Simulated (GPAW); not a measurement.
Crystal: DyAgB4F16.

```xyz
22
Lattice="5.4054 -0.1248 -0.0296 0.1513 6.8721 0.1623 0.5296 1.2589 9.4210" Properties=species:S:1:pos:R:3 pbc="T T T"
Dy    3.0611    0.7190    4.4394
Ag    0.6849    7.8562    9.4531
B     5.5055    1.7583    3.0167
B     3.4402    2.4965    7.5507
B     2.8009    5.8142    2.2359
B     5.8404    5.7874    6.3339
F     1.3107    2.1302    3.7836
F     5.1476    0.3764    3.2725
F     0.2230    2.1515    1.7310
F     4.4203    2.4658    3.6485
F     3.0675    3.7853    7.7326
F     4.8237    2.2806    7.6538
F     2.7566    1.5749    8.3611
F     3.0844    2.1159    6.1158
F     1.5849    5.3733    1.7772
F     2.6507    0.4118    2.1505
F     2.9742    5.4852    3.6520
F     3.8727    5.3689    1.5018
F     0.4297    4.7073    5.7646
F     1.5209    6.7547    5.7822
F     0.5588    5.9421    7.7249
F     4.6014    6.5330    5.9712
```

The cell was built by a generator and needn't be a form met in nature.

Base run:

```yaml
Program: GPAW 26.7.0
Functional: PBE
Potentials_or_basis: GPAW PAW data sets (gpaw-data 1.2.1)
Cutoff: 800 eV
Basis: pw
k_mesh: 4 × 3 × 2
Occupations: fermi-dirac, width 0.05 eV
Spin: collinear spin, ferromagnetic start
Starting_moments: "[5.0, 0.0, 0.0, 0.0, 0.0, 0.0, 0.0, 0.0, 0.0, 0.0, 0.0, 0.0, 0.0, 0.0, 0.0, 0.0, 0.0, 0.0, 0.0, 0.0, 0.0, 0.0] μB"
```

Its results: band gap on the k mesh 0.09 eV, direct; pressure -0.6 GPa; net moment 4.98 μB per cell; site moments Dy +4.87; Ag +0.00; B +0.00, -0.00; F +0.00, +0.01 μB; largest force 0.342 eV/Å.

**Question.** The run is repeated on the same cell with these changes: hubbard terms from none to Dy f U = 4 eV. What comes out?

**Answer.** Band gap on the k mesh 1.61 eV, direct; pressure -0.6 GPa; net moment 5.00 μB per cell; site moments Dy +4.94; Ag +0.00; B +0.00, -0.00; F +0.00, -0.00 μB; largest force 0.299 eV/Å.

The U term pushes filled and empty states of the shell apart.

Caveats: one-centre terms of the f shell are cut off; the magnetic or orbital state may not be the lowest; spin-orbit coupling is left out, which moves the levels of the heavy elements; without U or exact exchange the f levels are misplaced, which can close gaps and shift moments and volumes (some runs).

Not every run made on this cell is shown here.

Wall times with 22 atoms in the input: PBE band structure, 40 min on 4 MPI ranks of Intel Xeon 6975P-C (Granite Rapids); PBE+U band structure, 69 min on 8 MPI ranks of Intel Xeon at 2.5 GHz (Skylake/Cascade Lake). This isn't a like-for-like benchmark. The hosts were shared, so the times are rough.
